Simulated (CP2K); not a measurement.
**C2H4AlFO (SMILES C=C[O][AlH][F]) at AM1**

Aim: the vertical ionisation energy of C2H4AlFO at AM1, from 2 runs. 

The results are computed with CP2K 2026.2.

3 further runs of the same task are left out: 1 that didn't finish, 2 set aside as unsound or not needed.

### Step 1. Starting point

The species is C2H4AlFO (9 atoms), meant as a singlet with charge 0. SMILES: `C=C[O][AlH][F]`. The shape is that of a PBE0-D4/def2-TZVP optimisation. This is one conformer, not always the lowest.

Bond lengths: C1–C2 1.325 Å, C2–O3 1.346 Å, O3–Al4 1.684 Å, Al4–F5 1.640 Å, C1–H6 1.083 Å, C1–H7 1.081 Å, C2–H8 1.090 Å, Al4–H9 1.565 Å. Angles: C1–C2–O3 123.2°, C2–O3–Al4 137.8°, O3–Al4–F5 116.4°, C1–C2–H8 121.1°, O3–C2–H8 115.7°, C2–C1–H6 121.4°, C2–C1–H7 119.7°, O3–Al4–H9 123.2°, F5–Al4–H9 120.5°, H6–C1–H7 119.0°.

### Step 2. The energy at AM1

gas.inp

```
&GLOBAL
  PROJECT gas
  RUN_TYPE ENERGY
  PRINT_LEVEL MEDIUM
&END GLOBAL
&FORCE_EVAL
  METHOD Quickstep
  &DFT
    CHARGE 0
    MULTIPLICITY 1
    &QS
      METHOD AM1
      EPS_DEFAULT 1.0E-10
      &SE
        &COULOMB
          CUTOFF [angstrom] 50
          RC_RANGE [angstrom] 0
        &END COULOMB
        &EXCHANGE
          CUTOFF [angstrom] 50
          RC_RANGE [angstrom] 0
        &END EXCHANGE
      &END SE
    &END QS
    &POISSON
      PERIODIC NONE
      POISSON_SOLVER ANALYTIC
    &END POISSON
    &SCF
      SCF_GUESS ATOMIC
      EPS_SCF 1.0E-07
      MAX_SCF 80
      ADDED_MOS 4
      &DIAGONALIZATION
        ALGORITHM STANDARD
      &END DIAGONALIZATION
      &MIXING
        METHOD DIRECT_P_MIXING
        ALPHA 0.4
      &END MIXING
    &END SCF
    &PRINT
      &MOMENTS
        PERIODIC F
        REFERENCE COM
        MAX_MOMENT 1
      &END MOMENTS
      &MO ON
        ENERGIES T
        OCCUPATION_NUMBERS T
        NDIGITS 6
        &EACH
          QS_SCF 0
        &END EACH
        ADD_LAST NUMERIC
      &END MO
      &HIRSHFELD OFF
      &END HIRSHFELD
    &END PRINT
  &END DFT
  ! atoms, cell and kinds
  &SUBSYS
    &CELL
      ABC [angstrom] 17.6 14.1 16.4
      PERIODIC NONE
    &END CELL
    &COORD
      C     -1.562000    -0.360100     1.103900
      C     -0.728000    -0.312900     0.075500
      O      0.490300     0.256500     0.139600
      Al     1.800800     0.519300    -0.884800
      F      3.087600     1.301600    -0.235000
      H     -1.297700     0.065300     2.064100
      H     -2.527700    -0.832200     0.988500
      H     -0.999000    -0.743100    -0.888800
      H      1.824300     0.059200    -2.380300
    &END COORD
    &TOPOLOGY
      &CENTER_COORDINATES
      &END CENTER_COORDINATES
    &END TOPOLOGY
  &END SUBSYS
&END FORCE_EVAL
```

Run with:

```
$ OMP_NUM_THREADS=1 cp2k.psmp -i gas.inp -o gas.out
```

Log:

```text
CP2K| version string:                                       CP2K version 2026.2
[...]
 GLOBAL| Method name                                                        CP2K
[...]
 GLOBAL| Run type                                                         ENERGY
[...]
                             - Atoms:                                          9
[...]
                             - Spherical basis functions:                     24
[...]
 Number of electrons:                                                         28
[...]
     1 P_Mix/Diag. 0.40E+00    0.0     0.79659543       -36.4862129274 -3.65E+01
[...]
    17 DIIS/Diag.  0.28E-07    0.0     0.00000009       -42.9260180620 -3.55E-14
  *** SCF run converged in    17 steps ***
  Core-core repulsion energy [eV]:                           1741.28066513951171
  Core Hamiltonian energy [eV]:                             -1924.77753325412459
  Two-electron integral energy [eV]:                        -1969.15897360784788
  Electronic energy [eV]:                                   -2909.35702005804842
  Total energy [eV]:                                        -1168.07635491853694
  Atomic reference energy [eV]:                              1162.73550460979641
  Heat of formation [kcal/mol]:                              -123.16294376590230
[...]
 SE_DIPOLE| Moment [Debye]          0.85041707       0.87012492       1.52412363
 SE_DIPOLE| Derivative [a.u.]       0.00000000       0.00000000       0.00000000
 ENERGY| Total FORCE_EVAL ( QS ) energy [hartree]            -42.926018061999493
[...]
```

Wall time 0.22 s (1 thread of Arm Neoverse V2, shared host).

### Step 3. The doublet cation at the same level

molecule.inp

```
&FORCE_EVAL
  METHOD QS
  &DFT
    CHARGE 1
    MULTIPLICITY 2
    SPIN_POLARIZED T
    &QS
      METHOD AM1
      EPS_DEFAULT 1.0E-10
      &SE
        &COULOMB
          CUTOFF [angstrom] 50
          RC_RANGE [angstrom] 0
        &END COULOMB
        &EXCHANGE
          CUTOFF [angstrom] 50
          RC_RANGE [angstrom] 0
        &END EXCHANGE
      &END SE
    &END QS
    &POISSON
      PERIODIC NONE
      POISSON_SOLVER ANALYTIC
    &END POISSON
    &SCF
      SCF_GUESS ATOMIC
      EPS_SCF 1.0E-07
      MAX_SCF 80
      ADDED_MOS 4
      &DIAGONALIZATION
        ALGORITHM STANDARD
      &END DIAGONALIZATION
      &MIXING
        METHOD DIRECT_P_MIXING
        ALPHA 0.4
      &END MIXING
    &END SCF
    &PRINT
      &MOMENTS
        PERIODIC F
        REFERENCE COM
        MAX_MOMENT 1
      &END MOMENTS
      &MO ON
        ENERGIES T
        OCCUPATION_NUMBERS T
        NDIGITS 6
        &EACH
          QS_SCF 0
        &END EACH
        ADD_LAST NUMERIC
      &END MO
      &HIRSHFELD OFF
      &END HIRSHFELD
    &END PRINT
  &END DFT
  &SUBSYS
    &CELL
      ABC [angstrom] 17.6 14.1 16.4
      PERIODIC NONE
    &END CELL
    &COORD
      C     -1.562000    -0.360100     1.103900
      C     -0.728000    -0.312900     0.075500
      O      0.490300     0.256500     0.139600
      Al     1.800800     0.519300    -0.884800
      F      3.087600     1.301600    -0.235000
      H     -1.297700     0.065300     2.064100
      H     -2.527700    -0.832200     0.988500
      H     -0.999000    -0.743100    -0.888800
      H      1.824300     0.059200    -2.380300
    &END COORD
    &TOPOLOGY
      &CENTER_COORDINATES
      &END CENTER_COORDINATES
    &END TOPOLOGY
  &END SUBSYS
&END FORCE_EVAL

&GLOBAL
  PROJECT_NAME molecule
  RUN_TYPE ENERGY
  PRINT_LEVEL MEDIUM
&END GLOBAL
```

Run with:

```
$ OMP_NUM_THREADS=1 cp2k.psmp -i molecule.inp -o molecule.out
```

Log:

```text
CP2K| version string:                                       CP2K version 2026.2
[...]
 GLOBAL| Method name                                                        CP2K
[...]
 GLOBAL| Run type                                                         ENERGY
[...]
                             - Atoms:                                          9
[...]
                             - Spherical basis functions:                     24
[...]
 Number of electrons:                                                         14
[...]
     1 P_Mix/Diag. 0.40E+00    0.0     0.41278049       -35.9758953585 -3.60E+01
[...]
    25 DIIS/Diag.  0.41E-07    0.0     0.00000007       -42.6012357476 -9.95E-14
  *** SCF run converged in    25 steps ***
  Core-core repulsion energy [eV]:                           1741.28066513951171
  Core Hamiltonian energy [eV]:                             -1887.24462171792175
  Two-electron integral energy [eV]:                        -2026.54924422417616
  Electronic energy [eV]:                                   -2900.51924383001005
  Total energy [eV]:                                        -1159.23857869049834
  Atomic reference energy [eV]:                              1162.73550460979641
  Heat of formation [kcal/mol]:                                80.64103381575562
[...]
 SE_DIPOLE| Moment [Debye]          7.03518892       3.05164466      -0.35651370
 SE_DIPOLE| Derivative [a.u.]       0.00000000       0.00000000       0.00000000
 ENERGY| Total FORCE_EVAL ( QS ) energy [hartree]            -42.601235747559819
[...]
```

It took 0.26 s on 1 thread of Arm Neoverse V2, shared host.

### Step 4. Summary of results

Level: AM1.

| quantity | value |
| --- | --- |
| singlet C2H4AlFO: total energy | -42.92602 Eh |
| singlet C2H4AlFO: dipole moment | 1.95 D |
| singlet C2H4AlFO: HOMO energy | -9.43 eV |
| singlet C2H4AlFO: LUMO energy | -0.12 eV |
| singlet C2H4AlFO: HOMO–LUMO gap | 9.31 eV |
| singlet C2H4AlFO: heat of formation | -123.2 kcal/mol |
| doublet cation: total energy | -42.60124 Eh |
| doublet cation: HOMO energy (highest over α and β) | -15.92 eV |
| doublet cation: LUMO energy (lowest over α and β) | -8.32 eV |
| doublet cation: heat of formation | 80.6 kcal/mol |
| vertical ionisation energy (to the doublet cation) | 8.838 eV |

What this shows: The vertical ionisation energy comes to 8.84 eV (204 kcal/mol).
